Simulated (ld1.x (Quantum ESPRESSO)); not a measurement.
# An ultrasoft potential for Ni, from input to tests

Do these settings give a usable potential? It is generated, then checked for transferability, scattering, ghosts and hardness.

Method: ld1.x (Quantum ESPRESSO) 7.5, PBEsol, scalar-relativistic.

**1. Starting point**

Typed settings, in words:

| Item | Value |
| --- | --- |
| element | nickel (Ni, Z = 28) |
| type | ultrasoft |
| frozen core | [Ne] 3s2 |
| valence charge | 16 |
| reference configuration | 3p6 3d8.5 4s1.5 4p0 |
| partial waves | 4s (bound): rcut 1.95, rcutus 2.35 bohr; 4s channel at 1.1 Ry: rcut 1.95, rcutus 2.35 bohr; 3p (bound): rcut 1.20, rcutus 1.40 bohr; 4p (bound, empty): rcut 1.20, rcutus 1.40 bohr; 3d (bound): rcut 1.15, rcutus 1.35 bohr; 3d channel at 0.15 Ry: rcut 1.15, rcutus 1.35 bohr |
| local potential | all-electron potential smoothed inside 1.25 bohr (lloc = -1) |
| core correction | a·sin(br)/r model core inside 1.15 bohr |
| augmentation charge | PSQ, radius 1.25 bohr |

An earlier all-electron run gives the scale for the radii.

All-electron outer shells of the reference configuration (PBEsol, scalar-relativistic, ld1.x):

```json
{"shell": "2p", "level (eV)": "-841.17", "outermost node (bohr)": "–", "outermost maximum (bohr)": "0.16"}
{"shell": "3s", "level (eV)": "-108.06", "outermost node (bohr)": "0.30", "outermost maximum (bohr)": "0.64"}
{"shell": "3p", "level (eV)": "-68.61", "outermost node (bohr)": "0.27", "outermost maximum (bohr)": "0.65"}
{"shell": "3d", "level (eV)": "-6.61", "outermost node (bohr)": "–", "outermost maximum (bohr)": "0.63"}
{"shell": "4s", "level (eV)": "-5.05", "outermost node (bohr)": "0.92", "outermost maximum (bohr)": "2.29"}
{"shell": "4p", "level (eV)": "-0.93", "outermost node (bohr)": "1.01", "outermost maximum (bohr)": "3.38"}
```

**2. Generation**

File Ni.in:

```
 &input
   title='Ni', zed=28., rel=1, dft='PBESOL', iswitch=3,
   config='[Ar] 3d8.5 4s1.5 4p0',
   nld=3, rlderiv=2.55, eminld=-7.0, emaxld=5.0, deld=0.02
 /
 &inputp
   pseudotype=3, tm=.true., lloc=-1, rcloc=1.25,
   nlcc=.true., rcore=1.15,
   which_augfun='PSQ', rmatch_augfun=1.25,
   file_pseudopw='Ni.UPF', file_wfcaegen='ae.wfc', file_wfcncgen='nc.wfc', file_beta='beta', file_chi='chi', file_wfcusgen='us.wfc'
 /
6
4S  1  0   1.50   0.00  1.95  2.35  0.0
4S  1  0   0.00   1.10  1.95  2.35  0.0
3P  2  1   6.00   0.00  1.20  1.40  0.0
4P  3  1   0.00   0.00  1.20  1.40  0.0
3D  3  2   8.50   0.00  1.15  1.35  0.0
3D  3  2   0.00   0.15  1.15  1.35  0.0
 &test
   configts(1)='3p6 3d8.5 4s1.5 4p0'
 /
```

On the command line:

```
ld1.x < Ni.in > Ni.out
```

What the program wrote to Ni.out (without the banner and most projector matrices):

```text
     Program LD1 v.7.5
     --------------------------- All-electron run ----------------------------

     Ni
     scalar relativistic calculation

     atomic number is 28.00
     dft =PBESOL   lsd =0 sic =0 latt =0  beta=0.20 tr2=1.0E-14
     Exchange-correlation= PBESOL
                           (   1   4  10   8   0   0   0)
     mesh =1195 r(mesh) =  98.77016 a.u. xmin = -7.00 dx = 0.01250
     1 Ry =  13.60569312 eV, c = 137.03599908

     n l     nl                  e(Ry)          e(Ha)          e(eV)
     1 0     1S 1( 2.00)      -602.8094      -301.4047     -8201.6392
     2 0     2S 1( 2.00)       -71.8696       -35.9348      -977.8355
     2 1     2P 1( 6.00)       -61.8252       -30.9126      -841.1750
     3 0     3S 1( 2.00)        -7.9423        -3.9711      -108.0603
     3 1     3P 1( 6.00)        -5.0427        -2.5214       -68.6100
     3 2     3D 1( 8.50)        -0.4859        -0.2429        -6.6105
     4 0     4S 1( 1.50)        -0.3713        -0.1856        -5.0513
     4 1     4P 1( 0.00)        -0.0683        -0.0342        -0.9293

     final scf error:  6.3E-15 reached in  32 iterations

     Etot =   -3038.560536 Ry,   -1519.280268 Ha,  -41341.722183 eV

     Ekin =    3080.395379 Ry,    1540.197690 Ha,   41910.914230 eV
     Encl =   -7300.821866 Ry,   -3650.410933 Ha,  -99332.741849 eV
     Eh   =    1305.913923 Ry,     652.956961 Ha,   17767.864079 eV
     Exc  =    -124.047972 Ry,     -62.023986 Ha,   -1687.758642 eV

     normalization and overlap integrals

     s(1S/1S) =  1.000000  <r> =   0.0541  <r2> =    0.0039  r(max) =   0.0353
     s(2S/2S) =  1.000000  <r> =   0.2451  <r2> =    0.0709  r(max) =   0.2055
     s(2P/2P) =  1.000000  <r> =   0.2154  <r2> =    0.0570  r(max) =   0.1641
     s(3S/3S) =  1.000000  <r> =   0.7423  <r2> =    0.6371  r(max) =   0.6410
     s(3P/3P) =  1.000000  <r> =   0.7821  <r2> =    0.7236  r(max) =   0.6491
     s(3D/3D) =  1.000000  <r> =   1.0573  <r2> =    1.5557  r(max) =   0.6331
     s(4S/4S) =  1.000000  <r> =   2.8958  <r2> =    9.8508  r(max) =   2.2940
     s(4P/4P) =  1.000000  <r> =   4.7041  <r2> =   27.3303  r(max) =   3.3797

     ------------------------ End of All-electron run ------------------------

     --------------------- Generating US pseudopotential ---------------------

      Generating local potential from pseudized AE potential:
      Matching radius rcloc =   1.2500

      Local pseudo, rcloc= 1.243 Estimated cut-off energy=    16.15 Ry

      Computing core charge for nlcc:

       r > 1.15 : true rho core
       r < 1.15 : rho core = a sin(br)/r    a=   1.57  b=   2.34

      Integrated core pseudo-charge :   0.99
      Wfc-us  4S rcutus= 2.323  Estimated cut-off energy=     8.26 Ry
      Wfc-us  4S rcutus= 2.323  Estimated cut-off energy=    11.44 Ry
      Wfc-us  3P rcutus= 1.409  Estimated cut-off energy=    42.97 Ry
      Wfc-us  4P rcutus= 1.409  Estimated cut-off energy=    81.17 Ry
      Wfc-us  3D rcutus= 1.340  Estimated cut-off energy=    64.37 Ry
      Wfc-us  3D rcutus= 1.340  Estimated cut-off energy=    69.90 Ry

     Q pseudized with Bessel functions
     Expected ecutrho=     297.6276 due to l1=  2   l2=  2

     ------------------- End of pseudopotential generation -------------------

     [... the all-electron block is printed once more ...]


     Computing logarithmic derivative in   2.55120
     Computing logarithmic derivative in   2.55120
     Computing the partial wave expansion
     R is outside the sphere for l=    0 j= 0.00
     R is outside the sphere for l=    0 j= 0.00
     R is outside the sphere for l=    1 j= 0.00
     R is outside the sphere for l=    1 j= 0.00
     R is outside the sphere for l=    2 j= 0.00
     R is outside the sphere for l=    2 j= 0.00

     ---------------------- Testing the pseudopotential ----------------------

     Ni
     scalar relativistic calculation

     atomic number is 28.00   valence charge is 16.00
     dft =PBESOL   lsd =0 sic =0 latt =0  beta=0.20 tr2=1.0E-14
     mesh =1195 r(mesh) =  98.77016 xmin = -7.00 dx = 0.01250

     n l     nl             e AE (Ry)        e PS (Ry)    De AE-PS (Ry)
     2 1     3P   1( 6.00)       -5.04274       -5.04274       -0.00000
     3 2     3D   1( 8.50)       -0.48586       -0.48587        0.00000
     1 0     4S   1( 1.50)       -0.37127       -0.37127        0.00000
     3 1     4P   1( 0.00)       -0.06830       -0.06830       -0.00000

     eps = 4.9E-17  iter =  6

     Etot =   -3038.560536 Ry,   -1519.280268 Ha,  -41341.722183 eV
     Etotps =  -260.682854 Ry,    -130.341427 Ha,   -3546.770910 eV

     Ekin =      67.333091 Ry,      33.666545 Ha,     916.113367 eV
     Encl =    -578.782419 Ry,    -289.391210 Ha,   -7874.735981 eV
     Ehrt =     232.626287 Ry,     116.313144 Ha,    3165.041875 eV
     Ecxc =     -30.008437 Ry,     -15.004218 Ha,    -408.285584 eV
     (Ecc =      -0.841850 Ry,      -0.420925 Ha,     -11.453956 eV)
     Epseu=      48.148625 Ry,      24.074312 Ha,     655.095413 eV

     ---------------------- End of pseudopotential test ----------------------
```

It took 1.9 s on 1 thread of Neoverse-V1, shared host. (Generation and the later configuration tests together.)

Partial waves on a coarse radial grid (AE all-electron, PS pseudo):

```csv
r (bohr),3p AE,3p PS
0.118,-0.6354,0.0489
0.235,-0.2322,0.1828
0.353,0.4973,0.3735
0.470,0.9902,0.5765
0.588,1.1970,0.7526
0.705,1.2024,0.8662
0.822,1.1015,0.9034
0.940,0.9557,0.8665
1.058,0.8019,0.7742
1.175,0.6594,0.6550
1.292,0.5342,0.5342
1.410,0.4274,0.4274
1.528,0.3394,0.3394
1.645,0.2684,0.2684
1.763,0.2109,0.2109
1.880,0.1655,0.1655
1.998,0.1293,0.1293
2.115,0.1011,0.1011
2.232,0.0788,0.0788
2.350,0.0612,0.0612
2.468,0.0475,0.0475
2.585,0.0369,0.0369
2.702,0.0287,0.0287
2.820,0.0222,0.0222
2.938,0.0172,0.0172
3.055,0.0133,0.0133
```

**3. Configuration tests**

File Ni.test.in:

```
 &input
   title='Ni', zed=28., rel=1, dft='PBESOL', iswitch=2,
   config='[Ar] 3d8.5 4s1.5 4p0'
 /
 &test
   file_pseudo='Ni.UPF', nconf=8,
   configts(1)='3p6 3d8.5 4s1.5 4p0',
   configts(2)='3p6 3d8 4s2 4p0',
   configts(3)='3p6 3d8 4s1 4p0',
   configts(4)='3p6 3d8 4s0 4p0',
   configts(5)='3p6 3d8 4s1 4p1',
   configts(6)='3p6 3d7 4s2 4p1',
   configts(7)='3p6 3d9 4s1 4p0',
   configts(8)='3p6 3d6 4s0 4p0'
 /
```

On the command line:

```
ld1.x < Ni.test.in > Ni.test.out
```

Ni.test.out, the pseudopotential blocks, each with the warnings that came before it:

```text
     ---------------------- Testing the pseudopotential ----------------------

     Ni
     scalar relativistic calculation

     atomic number is 28.00   valence charge is 16.00
     dft =PBESOL   lsd =0 sic =0 latt =0  beta=0.20 tr2=1.0E-14
     mesh =1195 r(mesh) =  98.77016 xmin = -7.00 dx = 0.01250

     n l     nl             e AE (Ry)        e PS (Ry)    De AE-PS (Ry)
     2 1     3P   1( 6.00)       -5.04274       -5.04274       -0.00000
     3 2     3D   1( 8.50)       -0.48586       -0.48587        0.00000
     1 0     4S   1( 1.50)       -0.37127       -0.37127        0.00000
     3 1     4P   1( 0.00)       -0.06830       -0.06830       -0.00000

     eps = 6.0E-17  iter =  6

     Etot =   -3038.560536 Ry,   -1519.280268 Ha,  -41341.722182 eV
     Etotps =  -260.682854 Ry,    -130.341427 Ha,   -3546.770910 eV

     Ekin =      67.333091 Ry,      33.666545 Ha,     916.113367 eV
     Encl =    -578.782419 Ry,    -289.391210 Ha,   -7874.735981 eV
     Ehrt =     232.626287 Ry,     116.313144 Ha,    3165.041875 eV
     Ecxc =     -30.008437 Ry,     -15.004218 Ha,    -408.285584 eV
     (Ecc =      -0.841850 Ry,      -0.420925 Ha,     -11.453956 eV)
     Epseu=      48.148625 Ry,      24.074312 Ha,     655.095413 eV

     ---------------------- End of pseudopotential test ----------------------

     ---------------------- Testing the pseudopotential ----------------------

     Ni
     [...]
     n l     nl             e AE (Ry)        e PS (Ry)    De AE-PS (Ry)
     2 1     3P   1( 6.00)       -5.23711       -5.24181        0.00470
     3 2     3D   1( 8.00)       -0.65417       -0.65803        0.00386
     1 0     4S   1( 2.00)       -0.41616       -0.41569       -0.00047
     3 1     4P   1( 0.00)       -0.08762       -0.08632       -0.00131

     eps = 2.4E-16  iter = 11

     Etot =   -3038.473244 Ry,   -1519.236622 Ha,  -41340.534517 eV
     Etotps =  -260.594537 Ry,    -130.297269 Ha,   -3545.569302 eV
     dEtot_ae =       0.087292 Ry
     dEtot_ps =       0.088317 Ry,   Delta E=      -0.001025 Ry

     [...]
     ---------------------- End of pseudopotential test ----------------------

     ---------------------- Testing the pseudopotential ----------------------

     Ni
     [...]
     n l     nl             e AE (Ry)        e PS (Ry)    De AE-PS (Ry)
     2 1     3P   1( 6.00)       -5.90798       -5.91181        0.00384
     3 2     3D   1( 8.00)       -1.31961       -1.32302        0.00340
     1 0     4S   1( 1.00)       -0.96845       -0.96807       -0.00038
     3 1     4P   1( 0.00)       -0.55314       -0.55128       -0.00186

     eps = 6.4E-15  iter = 10

     Etot =   -3037.787020 Ry,   -1518.893510 Ha,  -41331.197968 eV
     Etotps =  -259.908670 Ry,    -129.954335 Ha,   -3536.237600 eV
     dEtot_ae =       0.773515 Ry
     dEtot_ps =       0.774184 Ry,   Delta E=      -0.000669 Ry

     [...]
     ---------------------- End of pseudopotential test ----------------------

     ---------------------- Testing the pseudopotential ----------------------

     Ni
     [...]
     n l     nl             e AE (Ry)        e PS (Ry)    De AE-PS (Ry)
     2 1     3P   1( 6.00)       -6.68239       -6.68572        0.00333
     3 2     3D   1( 8.00)       -2.08291       -2.08634        0.00343
     1 0     4S   1( 0.00)       -1.57641       -1.57595       -0.00045
     3 1     4P   1( 0.00)       -1.08772       -1.08600       -0.00172

     eps = 2.6E-16  iter =  7

     Etot =   -3036.518386 Ry,   -1518.259193 Ha,  -41313.937317 eV
     Etotps =  -258.640305 Ry,    -129.320152 Ha,   -3518.980616 eV
     dEtot_ae =       2.042150 Ry
     dEtot_ps =       2.042549 Ry,   Delta E=      -0.000399 Ry

     [...]
     ---------------------- End of pseudopotential test ----------------------

     ---------------------- Testing the pseudopotential ----------------------

     Ni
     [...]
     n l     nl             e AE (Ry)        e PS (Ry)    De AE-PS (Ry)
     2 1     3P   1( 6.00)       -5.38274       -5.39205        0.00931  !
     3 2     3D   1( 8.00)       -0.79571       -0.80448        0.00877  !
     1 0     4S   1( 1.00)       -0.50666       -0.50763        0.00097
     3 1     4P   1( 1.00)       -0.15516       -0.15403       -0.00114

     eps = 6.1E-16  iter = 10

     Etot =   -3038.132919 Ry,   -1519.066460 Ha,  -41335.904168 eV
     Etotps =  -260.252766 Ry,    -130.126383 Ha,   -3540.919271 eV
     dEtot_ae =       0.427616 Ry
     dEtot_ps =       0.430088 Ry,   Delta E=      -0.002471 Ry

     [...]
     ---------------------- End of pseudopotential test ----------------------

     ---------------------- Testing the pseudopotential ----------------------

     Ni
     [...]
     n l     nl             e AE (Ry)        e PS (Ry)    De AE-PS (Ry)
     2 1     3P   1( 6.00)       -5.83227       -5.85132        0.01905  !
     3 2     3D   1( 7.00)       -1.19199       -1.21106        0.01907  !
     1 0     4S   1( 2.00)       -0.59447       -0.59793        0.00346
     3 1     4P   1( 1.00)       -0.19200       -0.18793       -0.00406

     eps = 7.8E-15  iter = 15

     Etot =   -3037.695744 Ry,   -1518.847872 Ha,  -41329.956093 eV
     Etotps =  -259.802743 Ry,    -129.901371 Ha,   -3534.796391 eV
     dEtot_ae =       0.864792 Ry
     dEtot_ps =       0.880111 Ry,   Delta E=      -0.015319 Ry

     [...]
     ---------------------- End of pseudopotential test ----------------------

     ---------------------- Testing the pseudopotential ----------------------

     Ni
     [...]
     n l     nl             e AE (Ry)        e PS (Ry)    De AE-PS (Ry)
     2 1     3P   1( 6.00)       -4.87533       -4.87250       -0.00282
     3 2     3D   1( 9.00)       -0.34286       -0.34093       -0.00193
     1 0     4S   1( 1.00)       -0.33024       -0.33114        0.00090
     3 1     4P   1( 0.00)       -0.05116       -0.05213        0.00097

     eps = 8.5E-16  iter =  9

     Etot =   -3038.591457 Ry,   -1519.295729 Ha,  -41342.142892 eV
     Etotps =  -260.712964 Ry,    -130.356482 Ha,   -3547.180584 eV
     dEtot_ae =      -0.030922 Ry
     dEtot_ps =      -0.030111 Ry,   Delta E=      -0.000811 Ry

     [...]
     ---------------------- End of pseudopotential test ----------------------

     Warning: n=2, l=1 expected 0 nodes, found 1
     Warning: n=3, l=2 expected 0 nodes, found 1
     ---------------------- Testing the pseudopotential ----------------------

     Ni
     [...]
     n l     nl             e AE (Ry)        e PS (Ry)    De AE-PS (Ry)
     2 1     3P   1( 6.00)       -9.75639       -9.74838       -0.00801  !
     3 2     3D   1( 6.00)       -5.02992       -5.02560       -0.00432
     1 0     4S   1( 0.00)       -3.40905       -3.41090        0.00185
     3 1     4P   1( 0.00)       -2.72761       -2.71006       -0.01755  !

     eps = 1.6E-16  iter = 16

     Etot =   -3029.539189 Ry,   -1514.769595 Ha,  -41218.980514 eV
     Etotps =  -251.644021 Ry,    -125.822010 Ha,   -3423.791326 eV
     dEtot_ae =       9.021346 Ry
     dEtot_ps =       9.038833 Ry,   Delta E=      -0.017486 Ry

     [...]
     ---------------------- End of pseudopotential test ----------------------
```

The tests as a table, with energies relative to 3p6 3d8.5 4s1.5 4p0. A star marks tests that logged a warning.

```tsv
valence configuration	charge	ΔE all-electron (eV)	error AE − PS (meV)
3p6 3d8 4s2 4p0	0	1.188	-14
3p6 3d8 4s1 4p0	+1	10.524	-9.1
3p6 3d8 4s0 4p0	+2	27.785	-5.4
3p6 3d8 4s1 4p1	0	5.818	-34
3p6 3d7 4s2 4p1	0	11.766	-208
3p6 3d9 4s1 4p0	0	-0.421	-11
3p6 3d6 4s0 4p0 *	+4	122.742	-238
```

**4. Logarithmic derivatives**

Taken from the files of the generation run. The phase is arctan(r·u′/u) with u = r·R, unwrapped, with energies in Ry. A pole is an energy at which the radial function vanishes at the test radius. The pseudo phase is shifted by a multiple of π to meet the all-electron one at the reference energy. Levels narrower than the energy grid can be missing from the poles. The last column is the largest difference on the grid between −1 and +1 Ry.

```tsv
channel	radius (bohr)	reference (Ry)	poles AE	poles PS	window around the reference with phases within 0.05 rad (Ry)	largest difference near zero (rad)
s	2.55	-0.37	1.43	-3.78, 1.43	-3.8 to 4.8	0.000
p	2.55	-0.07	-5.03, 2.48	-5.03, 2.43	below 4.1	0.002
d	2.55	-0.49	-0.37, 4.37	-0.37, 4.37	the whole range	0.000
```

Phases (rad) along the scan:

```csv
E (Ry),p AE,p PS,s AE,s PS
-7.00,1.417,1.417,1.414,4.555
-6.48,1.410,1.410,1.407,4.547
-5.96,1.402,1.402,1.398,4.539
-5.44,1.390,1.390,1.388,4.529
-4.92,-1.735,-1.735,1.377,4.518
-4.40,-1.762,-1.762,1.363,4.503
-3.88,-1.778,-1.778,1.345,4.481
-3.36,-1.796,-1.796,1.323,1.324
-2.84,-1.819,-1.819,1.292,1.292
-2.32,-1.850,-1.850,1.246,1.246
-1.80,-1.893,-1.893,1.170,1.170
-1.28,-1.962,-1.963,1.018,1.018
-0.76,-2.090,-2.090,0.584,0.584
-0.24,-2.393,-2.393,-0.614,-0.614
0.28,-3.288,-3.289,-1.251,-1.251
0.80,-4.180,-4.182,-1.455,-1.455
1.32,-4.486,-4.489,-1.555,-1.555
1.84,-4.619,-4.623,-1.622,-1.622
2.36,-4.697,-4.704,-1.679,-1.679
2.88,-4.755,-4.765,-1.738,-1.738
3.40,-4.806,-4.824,-1.812,-1.813
3.92,-4.860,-4.896,-1.929,-1.933
4.44,-4.928,-5.015,-2.172,-2.189
4.96,-5.035,-5.326,-2.866,-2.945
```

**5. Plane-wave convergence, by spherical Bessel functions**

This step uses the generator's waves and projectors in a separate script. Basis: spherical Bessel functions vanishing at 20 bohr, q² up to the cutoff; potential fixed at the reference.

All-electron valence levels (Ry): 4s -0.3713, 3p -5.0427, 4p -0.0683, 3d -0.4859. The lowest levels of each channel (Ry) by cutoff; the last column sums, over occupied levels, occupation times the distance from the level at 400 Ry. A positive value at high cutoff is not a bound level.

```csv
cutoff (Ry),s #1,s #2,p #1,p #2,d #1,f #1,Σ f·Δε (mRy)
8,-0.3712,0.0080,-3.4734,-0.0173,0.0630,0.1125,14081.9
18,-0.8092,-0.3712,-4.8487,-0.0392,0.0621,0.1125,5822.2
35,-3.3971,-0.3713,-5.0378,-0.0498,-0.3126,0.1125,1502.5
55,-3.7474,-0.3713,-5.0419,-0.0638,-0.4838,0.1125,22.3
70,-3.7714,-0.3713,-5.0426,-0.0679,-0.4850,0.1125,8.7
90,-3.7751,-0.3713,-5.0427,-0.0680,-0.4856,0.1125,2.8
110,-3.7755,-0.3713,-5.0427,-0.0682,-0.4858,0.1125,0.9
140,-3.7756,-0.3713,-5.0427,-0.0682,-0.4859,0.1125,0.5
400,-3.7756,-0.3713,-5.0428,-0.0683,-0.4859,0.1125,0.0
```

The sum stays within 10 mRy from 70 Ry and within 1 mRy from 110 Ry. The sum leaves out empty levels, which can need more. Ghost test: ghost state, bound below the all-electron valence or empty levels of the same l: s at -51.4 eV.

**6. Outcome**

| quantity | value |
| --- | --- |
| cutoffs for 10 and 1 mRy, occupied levels | 70 Ry and 110 Ry |
| bound ghosts | s at -51.37 eV |
| largest test error (AE − PS) | -238 meV, for 3p6 3d6 4s0 4p0 (this test logged a warning) |
| largest phase difference near zero energy, channels read | 0.002 rad |
| lowest eigenvalue of the overlap (Bessel basis) | 0.084 (p) |
| density cutoff estimated by the generator | 298 Ry |

A bound ghost (s) makes it unfit for use: electrons can fall into a state that the atom doesn't have. The worst unpolarised test, 3p6 3d6 4s0 4p0, is off by 238 meV on 122.7 eV; by total energies transferability rates as fair for so large an energy. That test lies far up in energy; among those under 40 eV, nearer to bonding, the largest error is 208 meV. By its cutoff, 70 Ry for the looser tolerance, it is of middling hardness. The slowest occupied level is 3d: taken alone it needs 70 Ry to come within 1 mRy, against 45 Ry for 3p. Near zero energy the phases of the channels with partial waves agree within 0.002 rad. The pseudo curves have a pole with no partner nearby in the atom's: s at -3.78 Ry. These are tests on the free atom; a crystal test is still owed.
